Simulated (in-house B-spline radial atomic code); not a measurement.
# Tc³⁺: excited configurations

How much energy does it take to promote electrons of Tc³⁺ to other shells? Each configuration is solved by itself and compared with the reference.

Method: Dirac-Hartree-Fock, average of configuration, Fermi nucleus, basis-set limit. Code: in-house B-spline radial atomic code version 1.

## Step 1: The atom as given

* element: technetium (Z = 43)
* charge: +3
* electrons: 40
* configuration: [Kr] 4d4
* Hamiltonian: Dirac-Coulomb
* nucleus: Fermi, rms radius 4.411 fm

The outer shells:

[Kr] 4d4
```
[Kr] core
4d [↑ ][↑ ][↑ ][↑ ][  ]
```

The boxes draw the filling by Hund's rule, which heavy ions in jj coupling don't follow; these runs average over all states of the configuration.

Settings, as recorded:

```ini
Z = 43
electrons = 40.0
configuration = [Kr] 4d4
hamiltonian = dirac
method = hf
spin_polarised = False
nucleus = fermi
rms_radius = 4.411169945885085
mass_number = 97
atomic_mass = 96.90636072
speed_of_light = 137.035999084
```

From the earlier run of the reference: total energy -4282.386422 hartree. Levels, eight at most:

```
orbital  occupation  energy (eV)  <r> (bohr)
  3p3/2           4      -485.93      0.4172
  3d3/2           4      -313.72      0.3959
  3d5/2           6      -309.81      0.3992
  4s1/2           2      -120.29       1.059
  4p1/2           2      -88.491       1.145
  4p3/2           4      -85.320       1.171
  4d3/2         1.6      -41.729       1.507
  4d5/2         2.4      -41.404       1.519
```

## Step 2: [Ar] 3d9 4s2 4p6 4d4 6g1

Changes to the settings of step 1:

```diff
@@ -2,3 +2,3 @@
 electrons = 40.0
-configuration = [Kr] 4d4
+configuration = [Ar] 3d9 4s2 4p6 4d4 6g1
 hamiltonian = dirac
```

From the run's result record (rounded, not every field):

```text
{
  "status": "converged",
  "iterations": 10,
  "energy [hartree]": {"total": -4271.57334733, "kinetic": 4438.81893502, "nuclear": -10240.4764032, "coulomb": 1652.01939506, "exact_exchange": -121.935274175},
  "breit [hartree]": {"gaunt": 2.919345, "retardation": -0.2908368, "frequency_dependence": -0.01924963},
  "qed [hartree]": {"self_energy": 1.965987, "uehling": -0.2286389, "wichmann_kroll": 0.003597029},
  "recoil [hartree]": 0.01701729,
  "total_with_corrections [hartree]": -4267.20612582,
  "orbitals [hartree, bohr; first row names the columns]": [
    ["name", "occ", "eps", "<r>"],
    ["1s1/2", 2.0, -780.89935, 0.034273],
    ["2s1/2", 2.0, -116.63801, 0.14889],
    ["2p1/2", 2.0, -107.40634, 0.12712],
    ["2p3/2", 4.0, -103.0338, 0.13173],
    ["3s1/2", 2.0, -23.46391, 0.40945],
    ["3p1/2", 2.0, -19.850727, 0.40333],
    ["3p3/2", 4.0, -19.078108, 0.41314],
    ["3d3/2", 3.6, -12.869064, 0.38856],
    ["3d5/2", 5.4, -12.721613, 0.39177],
    ["4s1/2", 2.0, -5.1004652, 1.0264],
    ["4p1/2", 2.0, -3.891682, 1.0992],
    ["4p3/2", 4.0, -3.7636481, 1.123],
    ["4d3/2", 1.6, -2.0686279, 1.3721],
    ["4d5/2", 2.4, -2.053473, 1.3822],
    ["6g7/2", 0.44444, -0.22258734, 10.964],
    ["6g9/2", 0.55556, -0.22258975, 10.964]
  ],
  "sum_r [bohr^k]": {"-1": 238.1521, "1": 33.1593, "2": 158.3891},
  "energy_minus_base [hartree]": 10.8130751,
  "energy_minus_base_with_corrections [hartree]": 10.811388
}
```

It took 2.5 s on 1 thread, shared host.

energy_minus_base is the energy less that of the reference run.

Radial density 4πr²n(r) and radial functions P(r) = rR(r):

| r (bohr) | 4πr²n | 3d5/2 | 4d5/2 | 6g9/2 |
| --- | --- | --- | --- | --- |
| 0.00406 | 9.983 | 0.0001 | 0.0000 | 0.0000 |
| 0.00658 | 20.12 | 0.0005 | 0.0002 | 0.0000 |
| 0.0107 | 35.63 | 0.0021 | 0.0007 | 0.0000 |
| 0.0172 | 50.77 | 0.0077 | 0.0027 | 0.0000 |
| 0.0279 | 54.28 | 0.0284 | 0.0098 | 0.0000 |
| 0.0452 | 46.90 | 0.0953 | 0.0329 | 0.0000 |
| 0.0732 | 56.78 | 0.2815 | 0.0967 | 0.0000 |
| 0.118 | 66.38 | 0.6834 | 0.2307 | 0.0000 |
| 0.192 | 43.08 | 1.2811 | 0.4084 | 0.0000 |
| 0.310 | 50.57 | 1.6206 | 0.4118 | 0.0001 |
| 0.502 | 28.24 | 1.2078 | -0.0288 | 0.0005 |
| 0.813 | 12.96 | 0.4264 | -0.7120 | 0.0027 |
| 1.32 | 9.304 | 0.0518 | -0.9005 | 0.0134 |
| 2.13 | 1.318 | 0.0014 | -0.4727 | 0.0604 |
| 3.45 | 0.07023 | 0.0000 | -0.0865 | 0.1983 |
| 5.59 | 0.06015 | 0.0000 | -0.0030 | 0.2452 |
| 9.04 | 0.04996 | 0.0000 | 0.0000 | -0.2235 |
| 14.6 | 0.07449 | 0.0000 | 0.0000 | -0.2729 |
| 23.7 | 0.0002596 | 0.0000 | 0.0000 | -0.0161 |
| 38.4 | 3.541e-10 | 0.0000 | 0.0000 | 0.0000 |

On the record's full grid the radial density has clear maxima near r = 0.022, 0.12, 0.31, 4.4, 12 bohr.

X-ray form factor of the spherical density:

| sinθ/λ (1/Å) | f (electrons) |
| --- | --- |
| 0 | 40.000 |
| 0.1 | 37.434 |
| 0.2 | 33.429 |
| 0.3 | 28.852 |
| 0.4 | 24.867 |
| 0.6 | 19.546 |
| 0.8 | 16.175 |
| 1 | 13.359 |
| 1.4 | 8.964 |
| 1.8 | 6.615 |
| 2.5 | 4.950 |
| 4 | 2.720 |
| 6 | 1.420 |

## Step 3: [Ar] 3d10 4s2 4p5 4d4 7g1

Changes to the settings of step 2:

```diff
@@ -2,3 +2,3 @@
 electrons = 40.0
-configuration = [Ar] 3d9 4s2 4p6 4d4 6g1
+configuration = [Ar] 3d10 4s2 4p5 4d4 7g1
 hamiltonian = dirac
```

Result record:

```text
{
  "status": "converged",
  "iterations": 10,
  "energy [hartree]": {"total": -4279.4408805, "kinetic": 4446.30000033, "nuclear": -10277.0871094, "coulomb": 1675.09209663, "exact_exchange": -123.745868033},
  "breit [hartree]": {"gaunt": 2.919636, "retardation": -0.2905276, "frequency_dependence": -0.01912394},
  "qed [hartree]": {"self_energy": 1.964691, "uehling": -0.228529, "wichmann_kroll": 0.00359528},
  "recoil [hartree]": 0.01699762,
  "total_with_corrections [hartree]": -4275.07414108,
  "orbitals [hartree, bohr; first row names the columns]": [
    ["name", "occ", "eps", "<r>"],
    ["1s1/2", 2.0, -779.99917, 0.034271],
    ["2s1/2", 2.0, -115.66999, 0.14894],
    ["2p1/2", 2.0, -106.44196, 0.12718],
    ["2p3/2", 4.0, -102.06946, 0.1318],
    ["3s1/2", 2.0, -22.851542, 0.4124],
    ["3p1/2", 2.0, -19.248615, 0.40744],
    ["3p3/2", 4.0, -18.490381, 0.41753],
    ["3d3/2", 4.0, -12.169213, 0.39542],
    ["3d5/2", 6.0, -12.025438, 0.3988],
    ["4s1/2", 2.0, -4.9236641, 1.0459],
    ["4p1/2", 1.6667, -3.7963618, 1.1233],
    ["4p3/2", 3.3333, -3.6767385, 1.1473],
    ["4d3/2", 1.6, -2.0106007, 1.4225],
    ["4d5/2", 2.4, -1.9968033, 1.4327],
    ["7g7/2", 0.44444, -0.16360554, 15.82],
    ["7g9/2", 0.55556, -0.1636078, 15.819]
  ],
  "sum_r [bohr^k]": {"-1": 239.0035, "1": 37.75463, "2": 306.0499},
  "energy_minus_base [hartree]": 2.94554197,
  "energy_minus_base_with_corrections [hartree]": 2.94337274
}
```

It took 2.4 s on 1 thread, shared host.

## Step 4: [Ar] 3d9 4s2 4p6 4d4 8g1

Changes to the settings of step 3:

```diff
@@ -2,3 +2,3 @@
 electrons = 40.0
-configuration = [Ar] 3d10 4s2 4p5 4d4 7g1
+configuration = [Ar] 3d9 4s2 4p6 4d4 8g1
 hamiltonian = dirac
```

Result record:

```text
{
  "status": "converged",
  "iterations": 10,
  "energy [hartree]": {"total": -4271.47598458, "kinetic": 4438.72156398, "nuclear": -10238.3785968, "coulomb": 1650.11633183, "exact_exchange": -121.93528363},
  "breit [hartree]": {"gaunt": 2.919346, "retardation": -0.2908368, "frequency_dependence": -0.01924963},
  "qed [hartree]": {"self_energy": 1.965987, "uehling": -0.2286389, "wichmann_kroll": 0.003597029},
  "recoil [hartree]": 0.01701674,
  "total_with_corrections [hartree]": -4267.10876359,
  "orbitals [hartree, bohr; first row names the columns]": [
    ["name", "occ", "eps", "<r>"],
    ["1s1/2", 2.0, -780.94813, 0.034273],
    ["2s1/2", 2.0, -116.68679, 0.14889],
    ["2p1/2", 2.0, -107.45512, 0.12712],
    ["2p3/2", 4.0, -103.08258, 0.13173],
    ["3s1/2", 2.0, -23.512702, 0.40945],
    ["3p1/2", 2.0, -19.899519, 0.40333],
    ["3p3/2", 4.0, -19.1269, 0.41314],
    ["3d3/2", 3.6, -12.917856, 0.38856],
    ["3d5/2", 5.4, -12.770405, 0.39177],
    ["4s1/2", 2.0, -5.1492786, 1.0264],
    ["4p1/2", 2.0, -3.9404974, 1.0992],
    ["4p3/2", 4.0, -3.812464, 1.123],
    ["4d3/2", 1.6, -2.1174381, 1.372],
    ["4d5/2", 2.4, -2.1022826, 1.3821],
    ["8g7/2", 0.44444, -0.12522483, 21.442],
    ["8g9/2", 0.55556, -0.12522647, 21.442]
  ],
  "sum_r [bohr^k]": {"-1": 238.1033, "1": 43.63735, "2": 542.546},
  "energy_minus_base [hartree]": 10.9104379,
  "energy_minus_base_with_corrections [hartree]": 10.9087502
}
```

Wall time 5 s (1 thread, shared host).

## Step 5: [Ar] 3d9 4s2 4p6 4d4 7g1

Changes to the settings of step 4:

```diff
@@ -2,3 +2,3 @@
 electrons = 40.0
-configuration = [Ar] 3d9 4s2 4p6 4d4 8g1
+configuration = [Ar] 3d9 4s2 4p6 4d4 7g1
 hamiltonian = dirac
```

Result record:

```text
{
  "status": "converged",
  "iterations": 10,
  "energy [hartree]": {"total": -4271.51431799, "kinetic": 4438.75990059, "nuclear": -10239.2049036, "coulomb": 1650.86596489, "exact_exchange": -121.935279894},
  "breit [hartree]": {"gaunt": 2.919345, "retardation": -0.2908368, "frequency_dependence": -0.01924963},
  "qed [hartree]": {"self_energy": 1.965987, "uehling": -0.2286389, "wichmann_kroll": 0.003597029},
  "recoil [hartree]": 0.01701696,
  "total_with_corrections [hartree]": -4267.1470968,
  "orbitals [hartree, bohr; first row names the columns]": [
    ["name", "occ", "eps", "<r>"],
    ["1s1/2", 2.0, -780.92892, 0.034273],
    ["2s1/2", 2.0, -116.66758, 0.14889],
    ["2p1/2", 2.0, -107.43591, 0.12712],
    ["2p3/2", 4.0, -103.06336, 0.13173],
    ["3s1/2", 2.0, -23.493482, 0.40945],
    ["3p1/2", 2.0, -19.8803, 0.40333],
    ["3p3/2", 4.0, -19.10768, 0.41314],
    ["3d3/2", 3.6, -12.898636, 0.38856],
    ["3d5/2", 5.4, -12.751185, 0.39177],
    ["4s1/2", 2.0, -5.1300492, 1.0264],
    ["4p1/2", 2.0, -3.9212672, 1.0992],
    ["4p3/2", 4.0, -3.7932336, 1.123],
    ["4d3/2", 1.6, -2.0982107, 1.372],
    ["4d5/2", 2.4, -2.0830555, 1.3822],
    ["7g7/2", 0.44444, -0.16355805, 15.827],
    ["7g9/2", 0.55556, -0.16356015, 15.827]
  ],
  "sum_r [bohr^k]": {"-1": 238.1225, "1": 38.0225, "2": 306.3544},
  "energy_minus_base [hartree]": 10.8721045,
  "energy_minus_base_with_corrections [hartree]": 10.870417
}
```

Wall time 2.5 s (1 thread, shared host).

## Step 6: [Ar] 3d10 4s2 4p5 4d4 8g1

Changes to the settings of step 5:

```diff
@@ -2,3 +2,3 @@
 electrons = 40.0
-configuration = [Ar] 3d9 4s2 4p6 4d4 7g1
+configuration = [Ar] 3d10 4s2 4p5 4d4 8g1
 hamiltonian = dirac
```

Result record:

```text
{
  "status": "converged",
  "iterations": 10,
  "energy [hartree]": {"total": -4279.40253526, "kinetic": 4446.26165067, "nuclear": -10276.2603356, "coulomb": 1674.34202047, "exact_exchange": -123.745870774},
  "breit [hartree]": {"gaunt": 2.919636, "retardation": -0.2905276, "frequency_dependence": -0.01912394},
  "qed [hartree]": {"self_energy": 1.964691, "uehling": -0.228529, "wichmann_kroll": 0.00359528},
  "recoil [hartree]": 0.0169974,
  "total_with_corrections [hartree]": -4275.03579604,
  "orbitals [hartree, bohr; first row names the columns]": [
    ["name", "occ", "eps", "<r>"],
    ["1s1/2", 2.0, -780.01839, 0.034271],
    ["2s1/2", 2.0, -115.68922, 0.14894],
    ["2p1/2", 2.0, -106.46118, 0.12718],
    ["2p3/2", 4.0, -102.08868, 0.1318],
    ["3s1/2", 2.0, -22.870772, 0.4124],
    ["3p1/2", 2.0, -19.267845, 0.40744],
    ["3p3/2", 4.0, -18.509612, 0.41753],
    ["3d3/2", 4.0, -12.188443, 0.39542],
    ["3d5/2", 6.0, -12.044668, 0.3988],
    ["4s1/2", 2.0, -4.9429065, 1.0459],
    ["4p1/2", 1.6667, -3.8156054, 1.1233],
    ["4p3/2", 3.3333, -3.6959824, 1.1473],
    ["4d3/2", 1.6, -2.0298411, 1.4225],
    ["4d5/2", 2.4, -2.0160433, 1.4326],
    ["8g7/2", 0.44444, -0.12526048, 21.433],
    ["8g9/2", 0.55556, -0.12526225, 21.433]
  ],
  "sum_r [bohr^k]": {"-1": 238.9842, "1": 43.36806, "2": 542.0928},
  "energy_minus_base [hartree]": 2.98388721,
  "energy_minus_base_with_corrections [hartree]": 2.98171778
}
```

Wall time 5.1 s (1 thread, shared host).

## Step 7: Run with [Kr] 4d3 8d1

Changes to the settings of step 6:

```diff
@@ -2,3 +2,3 @@
 electrons = 40.0
-configuration = [Ar] 3d10 4s2 4p5 4d4 8g1
+configuration = [Kr] 4d3 8d1
 hamiltonian = dirac
```

Result record:

```text
{
  "status": "converged",
  "iterations": 10,
  "energy [hartree]": {"total": -4281.07807486, "kinetic": 4448.04507943, "nuclear": -10284.3339887, "coulomb": 1679.717958, "exact_exchange": -124.507123547},
  "breit [hartree]": {"gaunt": 2.922799, "retardation": -0.291028, "frequency_dependence": -0.01917921},
  "qed [hartree]": {"self_energy": 1.964706, "uehling": -0.2285184, "wichmann_kroll": 0.003595128},
  "recoil [hartree]": 0.01700158,
  "total_with_corrections [hartree]": -4276.70869842,
  "orbitals [hartree, bohr; first row names the columns]": [
    ["name", "occ", "eps", "<r>"],
    ["1s1/2", 2.0, -779.84021, 0.034272],
    ["2s1/2", 2.0, -115.54634, 0.14895],
    ["2p1/2", 2.0, -106.31568, 0.12718],
    ["2p3/2", 4.0, -101.94394, 0.1318],
    ["3s1/2", 2.0, -22.739936, 0.41245],
    ["3p1/2", 2.0, -19.140252, 0.40702],
    ["3p3/2", 4.0, -18.382165, 0.41707],
    ["3d3/2", 4.0, -12.051978, 0.39574],
    ["3d5/2", 6.0, -11.908242, 0.39912],
    ["4s1/2", 2.0, -4.9036812, 1.0496],
    ["4p1/2", 2.0, -3.7166628, 1.1297],
    ["4p3/2", 4.0, -3.5972916, 1.1543],
    ["4d3/2", 1.2, -1.9835326, 1.4348],
    ["4d5/2", 1.8, -1.9704612, 1.4451],
    ["8d3/2", 0.4, -0.18389965, 15.659],
    ["8d5/2", 0.6, -0.18358659, 15.687]
  ],
  "sum_r [bohr^k]": {"-1": 239.172, "1": 37.40739, "2": 297.3569},
  "energy_minus_base [hartree]": 1.3083476,
  "energy_minus_base_with_corrections [hartree]": 1.3088154
}
```

Wall time 1.9 s (1 thread, shared host).

## Step 8: Configuration [Ar] 3d10 4s2 4p5 4d4 8p1

Changes to the settings of step 7:

```diff
@@ -2,3 +2,3 @@
 electrons = 40.0
-configuration = [Kr] 4d3 8d1
+configuration = [Ar] 3d10 4s2 4p5 4d4 8p1
 hamiltonian = dirac
```

Result record:

```text
{
  "status": "converged",
  "iterations": 10,
  "energy [hartree]": {"total": -4279.5024491, "kinetic": 4446.36299896, "nuclear": -10277.8761846, "coulomb": 1675.75991958, "exact_exchange": -123.749183003},
  "breit [hartree]": {"gaunt": 2.919687, "retardation": -0.2905364, "frequency_dependence": -0.01912467},
  "qed [hartree]": {"self_energy": 1.96469, "uehling": -0.2285287, "wichmann_kroll": 0.003595277},
  "recoil [hartree]": 0.01699776,
  "total_with_corrections [hartree]": -4275.13566834,
  "orbitals [hartree, bohr; first row names the columns]": [
    ["name", "occ", "eps", "<r>"],
    ["1s1/2", 2.0, -779.98092, 0.034271],
    ["2s1/2", 2.0, -115.65226, 0.14894],
    ["2p1/2", 2.0, -106.42417, 0.12718],
    ["2p3/2", 4.0, -102.05169, 0.1318],
    ["3s1/2", 2.0, -22.834248, 0.4124],
    ["3p1/2", 2.0, -19.231356, 0.40745],
    ["3p3/2", 4.0, -18.473136, 0.41753],
    ["3d3/2", 4.0, -12.151852, 0.39543],
    ["3d5/2", 6.0, -12.008081, 0.3988],
    ["4s1/2", 2.0, -4.9075269, 1.0459],
    ["4p1/2", 1.6667, -3.7803918, 1.1234],
    ["4p3/2", 3.3333, -3.6608126, 1.1475],
    ["4d3/2", 1.6, -1.9950196, 1.4235],
    ["4d5/2", 2.4, -1.9812418, 1.4337],
    ["8p1/2", 0.33333, -0.22629179, 13.084],
    ["8p3/2", 0.66667, -0.22463282, 13.183]
  ],
  "sum_r [bohr^k]": {"-1": 239.0218, "1": 35.09002, "2": 215.846},
  "energy_minus_base [hartree]": 2.88397337,
  "energy_minus_base_with_corrections [hartree]": 2.88184547
}
```

Run time: 1.9 s. Hardware: 1 thread, shared host.

## Step 9: Configuration [Ar] 3d10 4s2 4p5 4d4 8f1

Changes to the settings of step 8:

```diff
@@ -2,3 +2,3 @@
 electrons = 40.0
-configuration = [Ar] 3d10 4s2 4p5 4d4 8p1
+configuration = [Ar] 3d10 4s2 4p5 4d4 8f1
 hamiltonian = dirac
```

Result record:

```text
{
  "status": "converged",
  "iterations": 10,
  "energy [hartree]": {"total": -4279.40976104, "kinetic": 4446.26851912, "nuclear": -10276.556415, "coulomb": 1674.62620306, "exact_exchange": -123.748068186},
  "breit [hartree]": {"gaunt": 2.919623, "retardation": -0.2905256, "frequency_dependence": -0.01912386},
  "qed [hartree]": {"self_energy": 1.96469, "uehling": -0.2285289, "wichmann_kroll": 0.003595279},
  "recoil [hartree]": 0.01699736,
  "total_with_corrections [hartree]": -4275.04303394,
  "orbitals [hartree, bohr; first row names the columns]": [
    ["name", "occ", "eps", "<r>"],
    ["1s1/2", 2.0, -780.01148, 0.034271],
    ["2s1/2", 2.0, -115.68216, 0.14894],
    ["2p1/2", 2.0, -106.45415, 0.12718],
    ["2p3/2", 4.0, -102.08164, 0.1318],
    ["3s1/2", 2.0, -22.863334, 0.4124],
    ["3p1/2", 2.0, -19.260419, 0.40744],
    ["3p3/2", 4.0, -18.502175, 0.41753],
    ["3d3/2", 4.0, -12.181053, 0.39542],
    ["3d5/2", 6.0, -12.037274, 0.39879],
    ["4s1/2", 2.0, -4.9353755, 1.046],
    ["4p1/2", 1.6667, -3.8082347, 1.1235],
    ["4p3/2", 3.3333, -3.6886492, 1.1476],
    ["4d3/2", 1.6, -2.0231695, 1.4236],
    ["4d5/2", 2.4, -2.0093931, 1.4337],
    ["8f5/2", 0.42857, -0.13248579, 21.002],
    ["8f7/2", 0.57143, -0.13250743, 21.0]
  ],
  "sum_r [bohr^k]": {"-1": 238.9911, "1": 42.94107, "2": 523.0838},
  "energy_minus_base [hartree]": 2.97666143,
  "energy_minus_base_with_corrections [hartree]": 2.97447988
}
```

Wall time 5.1 s (1 thread, shared host).

## Step 10: The excitation energies

| net move | configuration | energy above the reference (eV) | with Breit, QED, recoil (eV) | largest <r> (bohr) |
| --- | --- | --- | --- | --- |
| 4d → 8d | [Kr] 4d3 8d1 | 35.602 | 35.615 | 15.7 |
| 4p → 8p | [Ar] 3d10 4s2 4p5 4d4 8p1 | 78.477 | 78.419 | 13.2 |
| 4p → 7g | [Ar] 3d10 4s2 4p5 4d4 7g1 | 80.152 | 80.093 | 15.8 |
| 4p → 8f | [Ar] 3d10 4s2 4p5 4d4 8f1 | 80.999 | 80.940 | 21.0 |
| 4p → 8g | [Ar] 3d10 4s2 4p5 4d4 8g1 | 81.196 | 81.137 | 21.4 |
| 3d → 6g | [Ar] 3d9 4s2 4p6 4d4 6g1 | 294.24 | 294.19 | 11.0 |
| 3d → 7g | [Ar] 3d9 4s2 4p6 4d4 7g1 | 295.85 | 295.80 | 15.8 |
| 3d → 8g | [Ar] 3d9 4s2 4p6 4d4 8g1 | 296.89 | 296.84 | 21.4 |

Quantum defects of the promoted electron, δ = n − ζ/√(−2ε) with ζ = 4 and ε its orbital energy in hartree:

| promotion | δ |
| --- | --- |
| 4d → 8d | 1.401 |
| 4p → 8p | 2.040 |
| 4p → 7g | 0.007 |
| 4p → 8f | 0.230 |
| 4p → 8g | 0.008 |
| 3d → 6g | 0.005 |
| 3d → 7g | 0.006 |
| 3d → 8g | 0.007 |

**Reading.** At the bottom stands 4d → 8d (35.602 eV), at the top 3d → 8g (296.89 eV). 7 of them lie more than 2 % above the ionisation threshold that Koopmans' theorem gives (41.404 eV), where such states can decay by emitting an electron. Of those tabulated, the defect is largest for 8p (2.04) and least for 6g (0.00): low angular momentum penetrates the core, high angular momentum stays outside it. Two partly filled shells share a symmetry and can mix in the average, which may lower the energy, for: 4d → 8d; 4p → 8p; 3d → 6g; 3d → 7g; 3d → 8g. These are averages over configurations, without correlation, not spectroscopic levels.
